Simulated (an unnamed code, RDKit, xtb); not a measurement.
# C5H9FO: which of the isomers drawn lies lowest?

Which of a sample of isomers of C5H9FO is the most stable in the gas at 298.15 K, and what are its properties? The sample is small against all isomers, and the most stable one of this formula need not be in it.

The funnel: GFN2-xTB relaxations, single points with a density functional, relaxations at r2SCAN-D4/def2-SVP, harmonic vibrations (at GFN2-xTB), and a last energy at a higher level. All values are calculated.

### 1 Possible bonding patterns

Isomers were taken from a list of plausible structures; this is a sample, not all of them. That gives 14 candidates.

| label | SMILES | spin |
| --- | --- | --- |
| c001 | CC(C)(C)C(=O)F | singlet |
| c005 | CO[C@H](C)/C=C\F | singlet |
| c051 | C/C=C(\F)CCO | singlet |
| c155 | C=C(C)[C@H](O)CF | singlet |
| c161 | COC(F)=C(C)C | singlet |
| c524 | C[C@H](O)C/C=C/F | singlet |
| c563 | C[C@@H]1OCC[C@@H]1F | singlet |
| c602 | C=CC[C@H](F)OC | singlet |
| c637 | C[C@]1(CF)CCO1 | singlet |
| c828 | O=CCCCCF | singlet |
| c862 | OCC[C@@H]1C[C@H]1F | singlet |
| c917 | CCO[C@@H]1C[C@H]1F | singlet |
| c938 | FCC[C@@H]1CCO1 | singlet |
| c973 | CO[C@@H]1CC[C@H]1F | singlet |

Candidates are built by distance geometry, with a force field where one applies, in up to four conformers (letters a to d).

### 2 Cheap relaxation of all starts

All 44 starts are relaxed the same way. One of them, c001a (taken from a list of plausible isomers, embedded by distance geometry and MMFF94), in full:

Input file start.xyz:

```xyz
16
c001a
C     -0.715347    -0.458513     0.689633
C      0.176211     0.563405     0.041951
C      1.215524    -0.093452    -0.896293
C     -0.707444     1.575921    -0.704340
C      0.895345     1.335161     1.178587
F      0.193360     1.673088     2.237019
O      2.043360     1.732505     1.128903
H     -1.423119    -0.057773     1.348051
H     -1.215191    -1.097744    -0.089609
H     -0.096914    -1.183993     1.274948
H      1.822445     0.665636    -1.373724
H      0.713475    -0.654358    -1.699808
H      1.896821    -0.784246    -0.408043
H     -1.229108     1.065615    -1.523399
H     -0.095446     2.391854    -1.158112
H     -1.396480     2.054464    -0.080322
```

The run is started by

```sh
xtb start.xyz --gfn 2 --opt
```

Standard output, cut to the lines that bear on the results:

```text
* xtb version 6.7.1
[...]
          :  # basis functions                  37          :
[...]
          :  # electrons                        42          :
[...]
          :  Hamiltonian                  GFN2-xTB          :
[...]
          :  net charge                          0          :
          :  unpaired electrons                  0          :
[...]
   *** convergence criteria satisfied after 10 iterations ***
[...]
   *** GEOMETRY OPTIMIZATION CONVERGED AFTER 17 ITERATIONS ***
[...]
   *** convergence criteria satisfied after 3 iterations ***
[...]
         ::                     SUMMARY                     ::
         :::::::::::::::::::::::::::::::::::::::::::::::::::::
         :: total energy             -24.104146409683 Eh    ::
         :: gradient norm              0.000426197028 Eh/a0 ::
         :: HOMO-LUMO gap              4.613538747256 eV    ::
         ::.................................................::
         :: SCC energy               -24.369665298778 Eh    ::
         :: -> isotropic ES            0.037385175095 Eh    ::
         :: -> anisotropic ES          0.002605978256 Eh    ::
         :: -> anisotropic XC          0.003969773621 Eh    ::
         :: -> dispersion             -0.009872040180 Eh    ::
         :: repulsion energy           0.265518889095 Eh    ::
         :: add. restraining           0.000000000000 Eh    ::
         :: total charge              -0.000000000000 e     ::
         :::::::::::::::::::::::::::::::::::::::::::::::::::::
[...]
        21        2.0000           -0.4389040             -11.9432 (HOMO)
        22                         -0.2693596              -7.3296 (LUMO)
[...]
     #   Z          covCN         q      C6AA      α(0)
     1   6          3.761    -0.109    22.631     6.782
     2   6          3.901     0.008    20.384     6.418
     3   6          3.762    -0.115    22.756     6.800
     4   6          3.762    -0.109    22.632     6.782
     5   6          2.636     0.383    20.523     7.411
     6   9          0.785    -0.221    11.458     3.998
     7   8          0.857    -0.310    19.963     5.990
     8   1          0.925     0.057     2.233     2.337
     9   1          0.925     0.055     2.259     2.350
    10   1          0.925     0.046     2.370     2.407
    11   1          0.925     0.053     2.286     2.365
    12   1          0.925     0.052     2.296     2.370
    13   1          0.925     0.053     2.287     2.365
    14   1          0.925     0.055     2.258     2.350
[...]
     #   Z sym  total        # sym  WBO       # sym  WBO       # sym  WBO
 ---------------------------------------------------------------------------
     1   6      3.991 --    10      0.986     8      0.984     9      0.981
                             2      0.974
     2   6      3.988 --     3      0.996     1      0.974     4      0.974
                             5      0.966
     3   6      3.992 --     2      0.996    12      0.985    13      0.985
                            11      0.985
     4   6      3.991 --    15      0.986    16      0.984    14      0.981
                             2      0.974
     5   6      3.871 --     7      1.899     2      0.966     6      0.941
     6   9      1.130 --     5      0.941     7      0.146
     7   8      2.151 --     5      1.899     6      0.146
     8   1      0.997 --     1      0.984
     9   1      0.997 --     1      0.981
[...]
molecular dipole:
                 x           y           z       tot (Debye)
 q only:       -0.689      -0.642      -0.932
   full:       -0.771      -0.651      -0.942       3.509
molecular quadrupole (traceless):
[...]
          | TOTAL ENERGY              -24.104146409683 Eh   |
          | GRADIENT NORM               0.000426197028 Eh/α |
          | HOMO-LUMO GAP               4.613538747256 eV   |
           -------------------------------------------------
[...]
```

### 3 What the search left

44 of the 44 relaxations converged. 44 distinct structures remain, the lowest 22 here:

```
label  start         SMILES after     spin  energy (kcal/mol)
c001a  drawn       CC(C)(C)C(=O)F  singlet                0.0
c563a  drawn  C[C@@H]1OCC[C@@H]1F  singlet                1.9
c563b  drawn  C[C@@H]1OCC[C@@H]1F  singlet                2.6
c973a  drawn   CO[C@@H]1CC[C@H]1F  singlet               17.4
c637a  drawn       C[C@]1(CF)CCO1  singlet               17.5
c161a  drawn         COC(F)=C(C)C  singlet               17.7
c973b  drawn   CO[C@@H]1CC[C@H]1F  singlet               18.1
c637b  drawn       C[C@]1(CF)CCO1  singlet               18.7
c637c  drawn       C[C@]1(CF)CCO1  singlet               19.2
c828a  drawn             O=CCCCCF  singlet               19.4
c828b  drawn             O=CCCCCF  singlet               19.4
c828d  drawn             O=CCCCCF  singlet               20.1
c828c  drawn             O=CCCCCF  singlet               20.1
c938a  drawn       FCC[C@@H]1CCO1  singlet               20.5
c938c  drawn       FCC[C@@H]1CCO1  singlet               20.8
c938b  drawn       FCC[C@@H]1CCO1  singlet               21.0
c938d  drawn       FCC[C@@H]1CCO1  singlet               21.6
c862a  drawn   OCC[C@@H]1C[C@H]1F  singlet               25.4
c051b  drawn         C/C=C(\F)CCO  singlet               25.4
c862c  drawn   OCC[C@@H]1C[C@H]1F  singlet               25.8
c524a  drawn     C[C@H](O)C/C=C/F  singlet               26.0
c524b  drawn     C[C@H](O)C/C=C/F  singlet               26.1
```

### 4 Screening with a density functional

A choice of the minima (the low ones first, few conformers of a pattern, up to a cap) and the lowest that fell apart get a single point at r2SCAN-D4/def2-SVP on the tight-binding geometry, and one at HF/STO-3G for comparison. The lowest singlets are also tried as triplets at the same geometry (label ending in t). Within 30 kcal/mol but not screened, among others: c637c, c828d, c828c, c938b, c938d, c524b, c862d, c051a, c051c, c917b and 14 more. The first, c001a:

Input file input.yaml:

```yaml
crystal:
  periodic: [false, false, false]
  atoms:
    - {symbol: C, position_ang: [-0.667404, -0.512698, 0.700683]}
    - {symbol: C, position_ang: [0.191212, 0.572375, 0.036874]}
    - {symbol: C, position_ang: [1.209606, -0.052387, -0.916073]}
    - {symbol: C, position_ang: [-0.704279, 1.572767, -0.706727]}
    - {symbol: C, position_ang: [0.929195, 1.315213, 1.116469]}
    - {symbol: F, position_ang: [0.060486, 1.896047, 2.003052]}
    - {symbol: O, position_ang: [2.087018, 1.457124, 1.289551]}
    - {symbol: H, position_ang: [-1.382830, -0.071058, 1.390354]}
    - {symbol: H, position_ang: [-1.214015, -1.060533, -0.063061]}
    - {symbol: H, position_ang: [-0.041909, -1.213888, 1.249041]}
    - {symbol: H, position_ang: [1.833239, 0.716696, -1.365014]}
    - {symbol: H, position_ang: [0.696183, -0.592934, -1.706918]}
    - {symbol: H, position_ang: [1.857070, -0.743632, -0.382300]}
    - {symbol: H, position_ang: [-1.259917, 1.054186, -1.484006]}
    - {symbol: H, position_ang: [-0.103886, 2.352014, -1.171275]}
    - {symbol: H, position_ang: [-1.412276, 2.038277, -0.025210]}
basis:
  gaussian: {orbitals: def2-SVP}
hamiltonian: {xc: {name: r2SCAN}, dispersion: d4}
scf: {lower_state_search: off}
```

The run is started by

```sh
dft run input.yaml --threads 4 --pin off --max-ram 7830MiB --events-out events.jsonl --progress --plain --runs-dir runs
```

Standard output, cut to the lines that bear on the results:

```text
Warning: RAYON_NUM_THREADS=4 ignored (pool sized by the plan → 4); use --threads N
Functional definition: r2SCAN
  name "r2SCAN"
[...]
1603 factors; their error is unknown
[...]
mean field -10083.47098866 eV, -370.5607240111 hartree, gradient 5.6e-6 eV, S^2 0.000000; 0 other end points of the search recorded, 0 dependent functions left out
reference -10083.47099813 eV, -370.5607243591 hartree; 28, 28 occupied and 115, 115 virtual orbitals, 1603 factors
Total energy: -10083.56368022 eV, -370.5641303631 hartree
Checks for a lower state left out: stability, starts, cluster_reference, orbital_swaps, neighbouring_geometries, increment
```

Run time: 1.8 s. Hardware: 4 threads of Arm Neoverse V1, shared host; peak memory 0.19 GiB.

Relative energies in kcal/mol, each column from its lowest structure that stays in one piece:

| label | SMILES | spin | GFN2-xTB | HF/STO-3G | r2SCAN-D4/def2-SVP |
| --- | --- | --- | --- | --- | --- |
| c001a | CC(C)(C)C(=O)F | singlet | 0.0 | 13.8 | 0.0 |
| c563a | C[C@@H]1OCC[C@@H]1F | singlet | 1.9 | 0.0 | 24.1 |
| c563b | C[C@@H]1OCC[C@@H]1F | singlet | 2.6 | 1.2 | 25.0 |
| c828b | O=CCCCCF | singlet | 19.4 | 34.5 | 25.9 |
| c828a | O=CCCCCF | singlet | 19.4 | 32.9 | 26.4 |
| c051b | C/C=C(\F)CCO | singlet | 25.4 | 45.8 | 35.9 |
| c161a | COC(F)=C(C)C | singlet | 17.7 | 34.3 | 36.1 |
| c524a | C[C@H](O)C/C=C/F | singlet | 26.0 | 48.9 | 38.9 |
| c637b | C[C@]1(CF)CCO1 | singlet | 18.7 | 22.1 | 42.0 |
| c637a | C[C@]1(CF)CCO1 | singlet | 17.5 | 22.2 | 42.6 |
| c862a | OCC[C@@H]1C[C@H]1F | singlet | 25.4 | 49.0 | 45.9 |
| c862c | OCC[C@@H]1C[C@H]1F | singlet | 25.8 | 49.0 | 46.3 |
| c973a | CO[C@@H]1CC[C@H]1F | singlet | 17.4 | 24.2 | 46.5 |
| c938a | FCC[C@@H]1CCO1 | singlet | 20.5 | 24.2 | 46.7 |
| c973b | CO[C@@H]1CC[C@H]1F | singlet | 18.1 | 24.4 | 47.1 |
| c938c | FCC[C@@H]1CCO1 | singlet | 20.8 | 24.2 | 47.3 |
| c001at | CC(C)(C)C(=O)F | triplet | – | – | 121.7 |
| c563at | C[C@@H]1OCC[C@@H]1F | triplet | – | – | 195.8 |

Measured from c001a, GFN2-xTB misplaces c973a by 29 kcal/mol against r2SCAN-D4/def2-SVP, so minima dropped on its energies alone could hide the lowest isomer.

### 5 Third filter: density-functional geometries

3 candidates are relaxed at r2SCAN-D4/def2-SVP (chosen among the lowest in one piece, one conformer a pattern). The first, c001a:

input.yaml: that of step 4 with these lines changed.

```diff
@@ -20,4 +20,10 @@
 basis:
-  gaussian: {orbitals: def2-SVP}
-hamiltonian: {xc: {name: r2SCAN}, dispersion: d4}
-scf: {lower_state_search: off}
+  gaussian:
+    orbitals: def2-SVP
+hamiltonian:
+  xc: {name: r2SCAN}
+  dispersion: d4
+scf:
+  lower_state_search: "off"
+relax:
+  f_tol: 0.006
```

The run is started by

```sh
dft run input.yaml --threads 4 --pin off --max-ram 7830MiB --events-out events.jsonl --progress --plain --runs-dir runs
```

Standard output, cut to the lines that bear on the results:

```text
Warning: RAYON_NUM_THREADS=4 ignored (pool sized by the plan → 4); use --threads N
[...]
[... 2 set-up lines as earlier in the session ...]
[...]
1603 factors; their error is unknown
[...]
mean field -10083.47098772 eV, -370.5607239764 hartree, gradient 2.9e-6 eV, S^2 0.000000; 0 other end points of the search recorded, 0 dependent functions left out
[...]
reference -10083.47099719 eV, -370.5607243245 hartree; 28, 28 occupied and 115, 115 virtual orbitals, 1603 factors
relax step   1: F+E_penalty+E_count = -10083.56366981 eV  Δ(F+E_penalty+E_count) = +0.000e0 eV  max|allowed force component| = 8.506e-1 eV/Å  Δτ_max = 0.0000 Å  (18 SCF iters, accepted)
[...]
relax step   6: F+E_penalty+E_count = -10083.60270485 eV  Δ(F+E_penalty+E_count) = -6.433e-4 eV  max|allowed force component| = 1.885e-2 eV/Å  Δτ_max = 0.0066 Å  (22 SCF iters, accepted)
[...]
Atom 7 at    -1.401510    -0.070360     1.398789 Å, force    -0.000843    -0.000065    -0.000856 eV/Å
Atom 8 at    -1.220067    -1.067139    -0.071766 Å, force    -0.000170     0.001697    -0.000071 eV/Å
Atom 9 at    -0.050451    -1.230642     1.262702 Å, force     0.000758     0.000494     0.000292 eV/Å
Atom 10 at     1.849542     0.720697    -1.373891 Å, force     0.000523    -0.000879    -0.000420 eV/Å
Atom 11 at     0.692563    -0.598382    -1.711116 Å, force     0.000106    -0.000107     0.000035 eV/Å
Atom 12 at     1.874850    -0.751342    -0.380320 Å, force     0.000637     0.000222    -0.000978 eV/Å
Atom 13 at    -1.258436     1.048967    -1.501002 Å, force    -0.000039    -0.000630     0.001508 eV/Å
Atom 14 at    -0.114419     2.375904    -1.175337 Å, force     0.000843     0.000215     0.000635 eV/Å
Atom 15 at    -1.438265     2.037892    -0.024960 Å, force    -0.001014    -0.000859    -0.000374 eV/Å
Dipole moment:    -0.393758    -0.260958    -0.375609 e Å
Checks for a lower state left out: stability, starts, cluster_reference, orbital_swaps, neighbouring_geometries, increment
```

It took 15 s on 4 threads of Arm Neoverse V1, shared host; peak memory 0.2 GiB.

Energy change by step (eV): 0.0000, -0.0348, -0.0384, -0.0384, -0.0379, -0.0390, -0.0390.

After the run. Bond lengths: C1–C2 1.540 Å, C2–C3 1.529 Å, C2–C4 1.540 Å, C2–C5 1.515 Å, C5–F6 1.362 Å, C5–O7 1.188 Å, C1–H8 1.100 Å, C1–H9 1.101 Å, C1–H10 1.102 Å, C3–H11 1.100 Å, C3–H12 1.101 Å, C3–H13 1.100 Å, C4–H14 1.101 Å, C4–H15 1.102 Å, C4–H16 1.100 Å. Some angles: C1–C2–C3 110.8°, C1–C2–C4 109.8°, C1–C2–C5 108.3°, C3–C2–C4 110.8°, C3–C2–C5 108.7°, C4–C2–C5 108.3°, C2–C5–F6 110.9°, C2–C5–O7 129.2°, F6–C5–O7 119.9°, C2–C1–H8 111.2°.

### 6 The relaxed candidates

```csv
label,spin,r2SCAN-D4/def2-SVP (kcal/mol),"r2SCAN-D4/def2-SVP, relaxed (kcal/mol)",time
c001a,singlet,0.0,0.0,15 s
c563a,singlet,24.1,22.6,27 s
c828b,singlet,25.9,25.2,25 s
```

c001a: Bond lengths: C1–C2 1.540 Å, C2–C3 1.529 Å, C2–C4 1.540 Å, C2–C5 1.515 Å, C5–F6 1.362 Å, C5–O7 1.188 Å, C1–H8 1.100 Å, C1–H9 1.101 Å, C1–H10 1.102 Å, C3–H11 1.100 Å, C3–H12 1.101 Å, C3–H13 1.100 Å, C4–H14 1.101 Å, C4–H15 1.102 Å, C4–H16 1.100 Å. Some angles: C1–C2–C3 110.8°, C1–C2–C4 109.8°, C1–C2–C5 108.3°, C3–C2–C4 110.8°, C3–C2–C5 108.7°, C4–C2–C5 108.3°, C2–C5–F6 110.9°, C2–C5–O7 129.2°, F6–C5–O7 119.9°, C2–C1–H8 111.2°.

c563a: Bond lengths: C1–C2 1.514 Å, C3–C4 1.527 Å, C2–C5 1.530 Å, C4–C5 1.517 Å, C5–F6 1.394 Å, C2–O7 1.432 Å, C3–O7 1.422 Å, C1–H8 1.099 Å, C1–H9 1.102 Å, C1–H10 1.099 Å, C2–H11 1.111 Å, C3–H12 1.108 Å, C3–H13 1.102 Å, C4–H14 1.100 Å, C4–H15 1.103 Å, C5–H16 1.103 Å. Some angles: C1–C2–C5 114.9°, C1–C2–O7 110.2°, C5–C2–O7 105.6°, C3–C4–C5 100.7°, C4–C3–O7 105.3°, C2–C5–C4 102.4°, C2–C5–F6 110.0°, C4–C5–F6 108.5°, C2–O7–C3 110.3°, C1–C2–H11 109.7°.

c828b: Bond lengths: C1–C2 1.509 Å, C2–C3 1.528 Å, C3–C4 1.531 Å, C4–C5 1.514 Å, C5–F6 1.397 Å, C1–O7 1.208 Å, C1–H8 1.124 Å, C2–H9 1.109 Å, C2–H10 1.104 Å, C3–H11 1.102 Å, C3–H12 1.104 Å, C4–H13 1.106 Å, C4–H14 1.105 Å, C5–H15 1.103 Å, C5–H16 1.104 Å. Some angles: C1–C2–C3 114.1°, C2–C1–O7 124.6°, C2–C3–C4 114.4°, C3–C4–C5 115.4°, C4–C5–F6 109.7°, C1–C2–H9 105.0°, C1–C2–H10 108.5°, C3–C2–H9 110.9°, C3–C2–H10 112.6°, C2–C1–H8 114.7°.

### 7 Vibrations and thermal terms

The lowest few in one piece go on as finalists. In this search the thermal terms come from GFN2-xTB at its own nearest minimum. The first, c001a:

Input file start.xyz:

```xyz
16
c001a
C     -0.671248    -0.511545     0.705000
C      0.193748     0.575043     0.040003
C      1.214550    -0.049847    -0.911773
C     -0.708315     1.575918    -0.705423
C      0.937659     1.323036     1.127160
F      0.069238     1.898436     2.003789
O      2.108055     1.450935     1.283584
H     -1.401510    -0.070360     1.398789
H     -1.220067    -1.067139    -0.071766
H     -0.050451    -1.230642     1.262702
H      1.849542     0.720697    -1.373891
H      0.692563    -0.598382    -1.711116
H      1.874850    -0.751342    -0.380320
H     -1.258436     1.048967    -1.501002
H     -0.114419     2.375904    -1.175337
H     -1.438265     2.037892    -0.024960
```

The run is started by

```sh
xtb start.xyz --gfn 2 --ohess tight
```

Standard output, cut to the lines that bear on the results:

```text
* xtb version 6.7.1
[...]
          :  # basis functions                  37          :
[...]
          :  # electrons                        42          :
[...]
          :  Hamiltonian                  GFN2-xTB          :
[...]
          :  net charge                          0          :
          :  unpaired electrons                  0          :
[...]
   *** convergence criteria satisfied after 10 iterations ***
[...]
   *** GEOMETRY OPTIMIZATION CONVERGED AFTER 6 ITERATIONS ***
[...]
   *** convergence criteria satisfied after 3 iterations ***
[...]
         ::                     SUMMARY                     ::
         :::::::::::::::::::::::::::::::::::::::::::::::::::::
         :: total energy             -24.104147114001 Eh    ::
         :: gradient norm              0.000314328813 Eh/a0 ::
         :: HOMO-LUMO gap              4.613440590072 eV    ::
         ::.................................................::
         :: SCC energy               -24.369607625516 Eh    ::
         :: -> isotropic ES            0.037381304592 Eh    ::
         :: -> anisotropic ES          0.002610440696 Eh    ::
         :: -> anisotropic XC          0.003964041068 Eh    ::
         :: -> dispersion             -0.009871997369 Eh    ::
         :: repulsion energy           0.265460511515 Eh    ::
         :: add. restraining           0.000000000000 Eh    ::
         :: total charge               0.000000000000 e     ::
         :::::::::::::::::::::::::::::::::::::::::::::::::::::
[...]
        21        2.0000           -0.4389057             -11.9432 (HOMO)
        22                         -0.2693648              -7.3298 (LUMO)
[...]
molecular dipole:
                 x           y           z       tot (Debye)
 q only:       -0.690      -0.641      -0.931
   full:       -0.773      -0.650      -0.942       3.509
molecular quadrupole (traceless):
[...]
          | TOTAL ENERGY              -24.104147114002 Eh   |
          | TOTAL ENTHALPY            -23.963308387618 Eh   |
          | TOTAL FREE ENERGY         -24.005159401242 Eh   |
          | GRADIENT NORM               0.000314278097 Eh/α |
[...]
```

### 8 Thermal terms of the finalists

As xtb prints them, at 298.15 K, with its own treatment of low modes:

```csv
label,SMILES,spin,lowest mode (cm⁻¹),zero-point (kcal/mol),G − E (kcal/mol)
c001a,CC(C)(C)C(=O)F,singlet,44,82.4,62.1
c563a,C[C@@H]1OCC[C@@H]1F,singlet,39,84.0,64.5
c828b,O=CCCCCF,singlet,67,82.6,62.2
```

### 9 Energies at the top level

Single points at CCSD(T)/def2-SVP + MP2/def2-TZVPP - MP2/def2-SVP on the refined geometries decide the order.

c001a, CCSD(T)/def2-SVP:

Input file input.yaml:

```yaml
basis:
  gaussian:
    orbitals: def2-SVP
crystal:
  periodic: [false, false, false]
  atoms:
    - {symbol: C, position_ang: [-0.671248, -0.511545, 0.705000]}
    - {symbol: C, position_ang: [0.193748, 0.575043, 0.040003]}
    - {symbol: C, position_ang: [1.214550, -0.049847, -0.911773]}
    - {symbol: C, position_ang: [-0.708315, 1.575918, -0.705423]}
    - {symbol: C, position_ang: [0.937659, 1.323036, 1.127160]}
    - {symbol: F, position_ang: [0.069238, 1.898436, 2.003789]}
    - {symbol: O, position_ang: [2.108055, 1.450935, 1.283584]}
    - {symbol: H, position_ang: [-1.401510, -0.070360, 1.398789]}
    - {symbol: H, position_ang: [-1.220067, -1.067139, -0.071766]}
    - {symbol: H, position_ang: [-0.050451, -1.230642, 1.262702]}
    - {symbol: H, position_ang: [1.849542, 0.720697, -1.373891]}
    - {symbol: H, position_ang: [0.692563, -0.598382, -1.711116]}
    - {symbol: H, position_ang: [1.874850, -0.751342, -0.380320]}
    - {symbol: H, position_ang: [-1.258436, 1.048967, -1.501002]}
    - {symbol: H, position_ang: [-0.114419, 2.375904, -1.175337]}
    - {symbol: H, position_ang: [-1.438265, 2.037892, -0.024960]}
correlation:
  method: ccsd_t
  frozen_orbitals: {H: 0, F: 1, O: 1, C: 1}
```

The run is started by

```sh
dft run input.yaml --threads 4 --pin off --max-ram 7830MiB --events-out events.jsonl --progress --plain --runs-dir runs
```

Standard output, cut to the lines that bear on the results:

```text
Warning: RAYON_NUM_THREADS=4 ignored (pool sized by the plan → 4); use --threads N
Functional definition: HF
  name "HF"
[...]
1456 factors; integrals over basis functions are off by at most 1.1e-3 eV
[...]
mean field -10030.73890337 eV, -368.6228556198 hartree, gradient 1.4e-6 eV, S^2 0.000000; 0 other end points of the search recorded, 0 dependent functions left out
7 core orbitals not correlated: weight in the atoms' cores, before any rotation towards them, 1.000 or more for the frozen orbitals, at most 0.000 for the correlated occupied ones
reference -10030.73890337 eV, -368.6228556198 hartree; 21, 21 occupied and 115, 115 virtual orbitals, 1456 factors
second order -29.15083441 eV of doubles, -0.00000000 eV of singles
cycle   1  -29.79556547 eV  change   -6.4e-1 eV  update   1.3e-1
[...]
cycle   9  -30.74088055 eV  change   -1.1e-5 eV  update   2.0e-5
perturbative correction -0.93321314 eV, -0.0342949503 hartree
Total energy: -10062.41299706 eV, -369.7868570933 hartree
```

It took 36 s on 4 threads of Arm Neoverse V1, shared host; peak memory 1.3 GiB.

(Continued in part 2 of 2.)
